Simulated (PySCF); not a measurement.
**How the numerical set-up moves the result for RaSi⁺ (quartet)**

The method stays; parts of the set-up, such as the basis or the Hamiltonian, are changed.

Computed with PySCF 2.14.0. Level: each script names its method and basis.

5 further runs of the same task are left out: 1 for a known fault of the program, 4 that didn't finish.

## 1. Where the work starts

RaSi⁺ (quartet): 2 atoms, charge 1, spin multiplicity 4.

Bond lengths: Ra1–Si2 2.776 Å.

## 2. The run that the others are compared with

input.py reads:

```python
from pyscf import gto, scf, mp

mol = gto.M(
    atom='Ra 0 0 0; Si 0 0 2.776',
    basis='jorge-dzp-dkh',
    charge=1,
    spin=3,
    verbose=4,
)
mf = scf.UHF(mol)
mf = mf.sfx2c1e()
mf.kernel()
mp.MP2(mf, frozen=39).kernel()
mf.dip_moment()
print('orbital energies (hartree):', [e[max(0, n-3):n+3].round(4) for e, n in zip(mf.mo_energy, mol.nelec)])
```

Launch:

```sh
$ OMP_NUM_THREADS=1 python input.py
```

The log of this run is left out.

It gives: E(SCF) = -25251.149343 Eh, 13 cycles, E(MP2) − E(SCF) = -0.10845 Eh, ⟨S²⟩ = 3.751.

The bond length is a typed value, not an optimised one. The dipole of an ion depends on the origin. The quartet is typed in the script; nothing here shows that it is the ground state.

## 3. Crenbl (core potential on, X2C off)

Edit 1 changes basis set: jorge-dzp-dkh → crenbl; core potential: off → on; spin-free X2C: on → off; frozen orbitals: 39 → none. The core potential changes with it: totals don't compare.

input.py reads:

```python
from pyscf import gto, scf, mp

mol = gto.M(
    atom='Ra 0 0 0; Si 0 0 2.776',
    basis='crenbl',
    ecp={'Ra': 'crenbl', 'Si': 'crenbl'},
    charge=1,
    spin=3,
    verbose=4,
)
mf = scf.UHF(mol)
mf.kernel()
mp.MP2(mf).kernel()
mf.dip_moment()
print('orbital energies (hartree):', [e[max(0, n-3):n+3].round(4) for e, n in zip(mf.mo_energy, mol.nelec)])
```

Launch:

```sh
$ OMP_NUM_THREADS=1 python input.py
```

The program printed:

```text
PySCF version 2.14.0

[INPUT] verbose = 4
[INPUT] num. atoms = 2
[INPUT] num. electrons = 13
[INPUT] charge = 1
[INPUT] spin (= nelec alpha-beta = 2S) = 3
[INPUT] symmetry False subgroup None
[INPUT] Mole.unit = angstrom
[INPUT] Symbol           X                Y                Z      unit          X                Y                Z       unit  Magmom
[INPUT]  1 Ra     0.000000000000   0.000000000000   0.000000000000 AA    0.000000000000   0.000000000000   0.000000000000 Bohr   0.0
[INPUT]  2 Si     0.000000000000   0.000000000000   2.776000000000 AA    0.000000000000   0.000000000000   5.245879721793 Bohr   0.0

nuclear repulsion = 7.62503185763689
number of shells = 22
number of NR pGTOs = 56
number of NR cGTOs = 56
basis = crenbl
ecp = {'Ra': 'crenbl', 'Si': 'crenbl'}

******** <class 'pyscf.scf.uhf.UHF'> ********
method = UHF
initial guess = minao
damping factor = 0
level_shift factor = 0
DIIS = <class 'pyscf.scf.diis.CDIIS'>
diis_start_cycle = 1
diis_space = 8
diis_damp = 0
SCF conv_tol = 1e-09
SCF conv_tol_grad = None
SCF max_cycles = 50
direct_scf = True
direct_scf_tol = 1e-13
number electrons alpha = 8  beta = 5
Set gradient conv threshold to 3.16228e-05
init E= -10.2737198316656
[... the frontier-level lines of each cycle are left out ...]

cycle= 1 E= -27.1656461592766  delta_E= -16.9  |g|= 0.448  |ddm|= 21.9
cycle= 2 E= -27.2366784389816  delta_E= -0.071  |g|= 0.0821  |ddm|= 5.45
cycle= 3 E= -27.2498538446021  delta_E= -0.0132  |g|= 0.0373  |ddm|= 0.64
cycle= 4 E= -27.2558206218476  delta_E= -0.00597  |g|= 0.0275  |ddm|= 1.58
cycle= 5 E= -27.2607262264232  delta_E= -0.00491  |g|= 0.01  |ddm|= 2.12
cycle= 6 E= -27.2613492324073  delta_E= -0.000623  |g|= 0.00354  |ddm|=    1
cycle= 7 E= -27.261414006222  delta_E= -6.48e-05  |g|= 0.00094  |ddm|= 0.353
cycle= 8 E= -27.2614170448307  delta_E= -3.04e-06  |g|= 0.000384  |ddm|= 0.039
cycle= 9 E= -27.2614174886229  delta_E= -4.44e-07  |g|= 0.000201  |ddm|= 0.0105
cycle= 10 E= -27.2614176501719  delta_E= -1.62e-07  |g|= 6.56e-05  |ddm|= 0.00545
cycle= 11 E= -27.2614176673067  delta_E= -1.71e-08  |g|= 3.06e-05  |ddm|= 0.00264
cycle= 12 E= -27.2614176708523  delta_E= -3.55e-09  |g|= 5.74e-06  |ddm|= 0.000915
cycle= 13 E= -27.2614176709285  delta_E= -7.62e-11  |g|= 6.5e-07  |ddm|= 0.000111
Extra cycle  E= -27.2614176709291  delta_E= -6.32e-13  |g|= 2.85e-07  |ddm|= 3.06e-06
converged SCF energy = -27.2614176709291  <S^2> = 3.7523088  2S+1 = 4.0011542

******** <class 'pyscf.mp.ump2.UMP2'> ********
nocc = (np.int64(8), np.int64(5)), nmo = (56, 56)
E(UMP2) = -27.4064630815825  E_corr = -0.14504541065335
E(SCS-UMP2) = -27.3989162569457  E_corr = -0.137498586016634
E_corr(same-spin) = -0.0421798924239058
E_corr(oppo-spin) = -0.102865518229444

WARN: System has nonzero charge 1; the dipole moment is origin-dependent.
Location of origin: [0. 0. 0.]

Dipole moment(X, Y, Z, Debye):  0.00000, -0.00000, -5.52805
orbital energies (hartree): [array([-0.4189, -0.4151, -0.4151, -0.1562, -0.1068, -0.1068]), array([-0.997 , -0.997 , -0.5552, -0.157 , -0.1043, -0.1043])]
```

It took 1 s on 1 thread of Intel Xeon Platinum 8488C, shared host.

Result: E(SCF) = -27.261418 Eh, 13 cycles, E(MP2) − E(SCF) = -0.14505 Eh, ⟨S²⟩ = 3.752.

## 4. Cartesian functions on

Edit 2 changes Cartesian functions: off → on.

input.py, as its differences from that of step 2:

```diff
@@ -7,2 +7,3 @@
     spin=3,
+    cart=True,
     verbose=4,
```

Launch:

```sh
$ OMP_NUM_THREADS=1 python input.py
```

The program printed:

```text
[... 4 set-up lines left out, the same as in an earlier log ...]
[INPUT] num. electrons = 101
[... 4 set-up lines left out, the same as in an earlier log ...]
[INPUT] Cartesian GTO integrals (6d 10f)
[... 4 set-up lines left out, the same as in an earlier log ...]
nuclear repulsion = 234.850981215216
number of shells = 32
number of NR pGTOs = 210
number of NR cGTOs = 86
basis = jorge-dzp-dkh
ecp = {}
[... 1 set-up line left out, the same as in an earlier log ...]
******** <class 'pyscf.x2c.sfx2c1e.sfX2C1eUHF'> ********
method = sfX2C1eUHF
[... 12 set-up lines left out, the same as in an earlier log ...]
number electrons alpha = 52  beta = 49
[... 1 set-up line left out, the same as in an earlier log ...]
******** <class 'pyscf.x2c.sfx2c1e.SpinFreeX2CHelper'> ********
approx = 1e
xuncontract = 1
[... 1 set-up line left out, the same as in an earlier log ...]
init E= -25248.39489311
[... the frontier-level lines of each cycle are left out ...]

cycle= 1 E= -25253.1592151566  delta_E= -4.76  |g|= 0.235  |ddm|= 13.2
cycle= 2 E= -25253.1958086887  delta_E= -0.0366  |g|= 0.0671  |ddm|= 1.05
cycle= 3 E= -25253.2056921404  delta_E= -0.00988  |g|= 0.0351  |ddm|= 0.328
cycle= 4 E= -25253.2126988044  delta_E= -0.00701  |g|= 0.028  |ddm|= 0.322
cycle= 5 E= -25253.2188405313  delta_E= -0.00614  |g|= 0.0131  |ddm|= 0.403
cycle= 6 E= -25253.2200384117  delta_E= -0.0012  |g|= 0.00487  |ddm|= 0.187
cycle= 7 E= -25253.2201427672  delta_E= -0.000104  |g|= 0.00195  |ddm|= 0.0739
cycle= 8 E= -25253.2201488609  delta_E= -6.09e-06  |g|= 0.000753  |ddm|= 0.0153
cycle= 9 E= -25253.2201511111  delta_E= -2.25e-06  |g|= 0.000328  |ddm|= 0.00811
cycle= 10 E= -25253.2201516357  delta_E= -5.25e-07  |g|= 0.000164  |ddm|= 0.00233
cycle= 11 E= -25253.2201517913  delta_E= -1.56e-07  |g|= 6.48e-05  |ddm|= 0.00131
cycle= 12 E= -25253.2201518088  delta_E= -1.75e-08  |g|= 1.07e-05  |ddm|= 0.000564
cycle= 13 E= -25253.2201518093  delta_E= -4.4e-10  |g|= 2.57e-06  |ddm|= 8.8e-05
Extra cycle  E= -25253.2201518093  delta_E= -3.64e-11  |g|= 1.47e-06  |ddm|= 8.88e-06
converged SCF energy = -25253.2201518093  <S^2> = 3.7516343  2S+1 = 4.0008171

******** <class 'pyscf.mp.ump2.UMP2'> ********
nocc = (np.int64(13), np.int64(10)), nmo = (47, 47)
frozen orbitals 39
E(UMP2) = -25253.3358676184  E_corr = -0.115715809086943
E(SCS-UMP2) = -25253.3275788747  E_corr = -0.107427065402125
E_corr(same-spin) = -0.0362675832717772
E_corr(oppo-spin) = -0.0794482258151663
Dipole moment(X, Y, Z, Debye): -0.00000,  0.00000, -5.99856
orbital energies (hartree): [array([-0.4098, -0.4098, -0.4074, -0.1511, -0.0225, -0.0225]), array([-1.0028, -1.0018, -0.5382, -0.1516, -0.0694, -0.0694])]
```

Wall time 2.9 s (1 thread of Intel Xeon Platinum 8488C, shared host).

This run: E(SCF) = -25253.220152 Eh (-56.3496 eV from the base), 13 cycles, E(MP2) − E(SCF) = -0.11572 Eh, ⟨S²⟩ = 3.752.

## 5. Side by side

```tsv
run	E(SCF) (hartree)	from base (eV)	cycles	gap, α spin (eV)	functions	after the SCF
base	-25251.149343	0	13	6.99	78	MP2 correlation -2.951 eV, core frozen
crenbl (core potential on, X2C off)	-27.261418	not comparable	13	7.05	56	MP2 correlation -3.947 eV
Cartesian functions on	-25253.220152	-56.3496	13	6.97	86	MP2 correlation -3.149 eV, core frozen
```

Wall time on 1 thread of Intel Xeon Platinum 8488C, shared host, start-up included: base 2.5 s; crenbl (core potential on, X2C off) 1 s; Cartesian functions on 2.9 s.

Total energies from different bases, Hamiltonians or methods carry different errors, so properties are taken as differences within one set-up.
